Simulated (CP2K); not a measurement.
**CH5Ge (SMILES [CH2][GeH3]) at GFN2-xTB**

Aim: the vertical electron affinity of CH5Ge at GFN2-xTB, from 2 runs. 

The calculation is run with CP2K 2026.2.

1 further run of the same task is left out (set aside as unsound or not needed).

### Step 1. The structure to begin with

The species is CH5Ge (7 atoms), meant as a doublet with charge 0. SMILES: `[CH2][GeH3]`. Geometry: relaxed at PBE0-D4/def2-TZVP.

Bond lengths: C1–Ge2 1.919 Å, C1–H3 1.084 Å, C1–H4 1.084 Å, Ge2–H5 1.538 Å, Ge2–H6 1.543 Å, Ge2–H7 1.537 Å. Angles: C1–Ge2–H5 110.1°, C1–Ge2–H6 110.8°, C1–Ge2–H7 110.0°, Ge2–C1–H3 122.0°, Ge2–C1–H4 122.0°, H5–Ge2–H6 108.0°, H5–Ge2–H7 109.6°, H6–Ge2–H7 108.2°, H3–C1–H4 116.0°.

### Step 2. Energy and gradient at GFN2-xTB

File molecule.xyz:

```xyz
7

C     -0.235900    -1.139500     0.109200
Ge     0.174700     0.724600    -0.092900
H     -1.173800    -1.561300    -0.234100
H      0.439600    -1.826300     0.606600
H     -0.432200     1.260700    -1.400600
H     -0.409600     1.545200     1.075500
H      1.698500     0.928700    -0.109300
```

File job.py:

```python
import numpy as np
from ase.io import read
from ase.calculators.cp2k import CP2K

atoms = read("molecule.xyz")
atoms.set_cell([14.9, 15.4, 14.5])
atoms.center()
template = """
&FORCE_EVAL
 METHOD QS
 &DFT
  MULTIPLICITY 2
  UNRESTRICTED_KOHN_SHAM T
  &QS
   METHOD XTB
   EPS_DEFAULT 1.0E-10
   &XTB
    GFN_TYPE TBLITE
    &TBLITE
     METHOD GFN2
    &END TBLITE
    CHECK_ATOMIC_CHARGES F
   &END XTB
  &END QS
  &POISSON
   PERIODIC NONE
   POISSON_SOLVER ANALYTIC
  &END POISSON
  &SCF
   SCF_GUESS ATOMIC
   EPS_SCF 1.0E-06
   MAX_SCF 150
   ADDED_MOS 2
   &DIAGONALIZATION
    ALGORITHM STANDARD
   &END DIAGONALIZATION
   &MIXING
    METHOD DIRECT_P_MIXING
    ALPHA 0.4
   &END MIXING
   &SMEAR ON
    METHOD FERMI_DIRAC
    ELECTRONIC_TEMPERATURE [K] 300
   &END SMEAR
  &END SCF
  &PRINT
   &MOMENTS
    PERIODIC F
    REFERENCE COM
    MAX_MOMENT 1
   &END MOMENTS
   &MO ON
    ENERGIES T
    OCCUPATION_NUMBERS T
    NDIGITS 6
    &EACH
     QS_SCF 0
    &END EACH
    ADD_LAST NUMERIC
   &END MO
   &HIRSHFELD OFF
   &END HIRSHFELD
  &END PRINT
 &END DFT
 &SUBSYS
 &END SUBSYS
&END FORCE_EVAL
"""
calc = CP2K(command="cp2k.psmp -s", label="run", inp=template, basis_set=None, basis_set_file=None, potential_file=None, pseudo_potential=None, xc=None, cutoff=None, max_scf=None, charge=None, uks=False,
            force_eval_method=None, print_level="LOW", poisson_solver=None, stress_tensor=False)
atoms.calc = calc
e = atoms.get_potential_energy()
f = atoms.get_forces()
print(f"energy = {e:.6f} eV")
print("forces (eV/angstrom):")
for s, v in zip(atoms.get_chemical_symbols(), f):
    print(f"{s:2s} {v[0]:10.5f} {v[1]:10.5f} {v[2]:10.5f}")
```

Command:

```sh
$ OMP_NUM_THREADS=1 python job.py
```

Output:

```text
energy = -177.362974 eV
forces (eV/angstrom):
C     0.00659    0.00718    0.00281
Ge    0.07739    0.21048   -0.06348
H     0.22826    0.06545    0.09551
H    -0.18799    0.13366   -0.12097
H     0.23606   -0.15083    0.51245
H     0.22778   -0.24119   -0.43989
H    -0.58809   -0.02476    0.01357
```

run.out:

```text
CP2K| version string:                                       CP2K version 2026.2
 CP2K| Input file name                                                   run.inp

[... 16 lines left out ...]
 *** WARNING in qs_kind_types.F:2330 :: Information provided in the input ***
[... 73 lines left out ...]
  Step     Update method      Time    Convergence         Total energy    Change
[... 18 lines left out ...]
  Repulsive potential energy:                                   0.05847004770472
[... 2 lines left out ...]
  Non-self consistent dispersion energy:                        0.00000059506409
[... 4 lines left out ...]
  Total energy:                                                -6.51796965806100
[... 3 lines left out ...]
 TB_DIPOLE| Ref. Point [Bohr]      13.79297052      15.64448960      13.89182695
[... 2 lines left out ...]
 TB_DIPOLE| Derivative [a.u.]       0.00000000       0.00000000       0.00000000
[... 49 lines left out ...]
 -------------------------------------------------------------------------------
```

Wall time 0.75 s (1 thread of Arm Neoverse V2, shared host).

### Step 3. The singlet anion at the same level

molecule.xyz is that of step 2.

File cp2k_ase.py:

```python
import numpy as np
from ase.io import read
from ase.calculators.cp2k import CP2K

atoms = read("molecule.xyz")
atoms.set_cell([14.9, 15.4, 14.5])
atoms.center()
inp = """
&FORCE_EVAL
  METHOD QS
  &DFT
    CHARGE -1
    MULTIPLICITY 1
    &QS
      METHOD XTB
      EPS_DEFAULT 1.0E-10
      &XTB
        GFN_TYPE TBLITE
        &TBLITE
          METHOD GFN2
        &END TBLITE
        CHECK_ATOMIC_CHARGES F
      &END XTB
    &END QS
    # isolated system
    &POISSON
      PERIODIC NONE
      POISSON_SOLVER ANALYTIC
    &END POISSON
    &SCF
      SCF_GUESS ATOMIC
      EPS_SCF 1.0E-06
      MAX_SCF 150
      ADDED_MOS 4
      &DIAGONALIZATION
        ALGORITHM STANDARD
      &END DIAGONALIZATION
      &MIXING
        METHOD DIRECT_P_MIXING
        ALPHA 0.4
      &END MIXING
      &SMEAR ON
        METHOD FERMI_DIRAC
        ELECTRONIC_TEMPERATURE [K] 300
      &END SMEAR
    &END SCF
    # extra output
    &PRINT
      &MOMENTS
        PERIODIC F
        REFERENCE COM
        MAX_MOMENT 1
      &END MOMENTS
      &MO ON
        ENERGIES T
        OCCUPATION_NUMBERS T
        NDIGITS 6
        &EACH
          QS_SCF 0
        &END EACH
        ADD_LAST NUMERIC
      &END MO
      &HIRSHFELD OFF
      &END HIRSHFELD
    &END PRINT
  &END DFT
  # structure
  &SUBSYS
  &END SUBSYS
&END FORCE_EVAL
"""
calculator = CP2K(command="cp2k.psmp -s", label="gas", inp=inp, basis_set=None, basis_set_file=None, potential_file=None, pseudo_potential=None, xc=None, cutoff=None, max_scf=None, charge=None, uks=False,
            force_eval_method=None, print_level="LOW", poisson_solver=None, stress_tensor=False)
atoms.calc = calculator
e = atoms.get_potential_energy()
f = atoms.get_forces()
print(f"energy = {e:.6f} eV")
print("forces (eV/angstrom):")
for s, v in zip(atoms.get_chemical_symbols(), f):
    print(f"{s:2s} {v[0]:10.5f} {v[1]:10.5f} {v[2]:10.5f}")
```

Command:

```sh
$ OMP_NUM_THREADS=1 python cp2k_ase.py
```

Output:

```text
energy = -182.329464 eV
forces (eV/angstrom):
C     0.55690    1.51743   -0.48226
Ge   -0.69813   -3.87874    0.24370
H     0.08483    0.06560    0.09817
H    -0.11771    0.09990   -0.00641
H     0.06145    0.61146    0.09111
H     0.13527    1.02012   -0.00131
H    -0.02261    0.56423    0.05701
```

gas.out:

```text
CP2K| version string:                                       CP2K version 2026.2
 CP2K| Input file name                                                   gas.inp

[... 16 lines left out ...]
 *** WARNING in qs_kind_types.F:2330 :: Information provided in the input ***
[... 65 lines left out ...]
  Step     Update method      Time    Convergence         Total energy    Change
[... 19 lines left out ...]
  Repulsive potential energy:                                   0.05847004770472
[... 2 lines left out ...]
  Non-self consistent dispersion energy:                        0.00000059506409
[... 4 lines left out ...]
  Total energy:                                                -6.70048479689830
[... 3 lines left out ...]
 TB_DIPOLE| Ref. Point [Bohr]      13.79297052      15.64448960      13.89182695
[... 2 lines left out ...]
 TB_DIPOLE| Derivative [a.u.]       0.00000000       0.00000000       0.00000000
[... 39 lines left out ...]
 -------------------------------------------------------------------------------
```

Run time: 0.72 s. Hardware: 1 thread of Arm Neoverse V2, shared host.

### Step 4. Results

Level: GFN2-xTB.

```
                                                quantity        value
                             doublet CH5Ge: total energy  -6.51797 Eh
doublet CH5Ge: dipole moment (from atomic charges alone)       0.40 D
       doublet CH5Ge: HOMO energy (highest over α and β)    -10.08 eV
        doublet CH5Ge: LUMO energy (lowest over α and β)     -8.91 eV
                             singlet anion: total energy  -6.70048 Eh
                              singlet anion: HOMO energy     -1.10 eV
                              singlet anion: LUMO energy      3.60 eV
                            singlet anion: HOMO–LUMO gap      4.70 eV
       vertical electron affinity (to the singlet anion)     4.966 eV
```

**Reading.** At fixed nuclei the extra electron is bound by 4.97 eV (479 kJ/mol). A minimal valence basis can't be trusted even for the sign of an electron affinity. No empirical shift is applied, and without it xTB methods put this difference several eV too high. The dipole (doublet CH5Ge) comes from point charges on the atoms alone, without atomic dipoles, so it is partial.
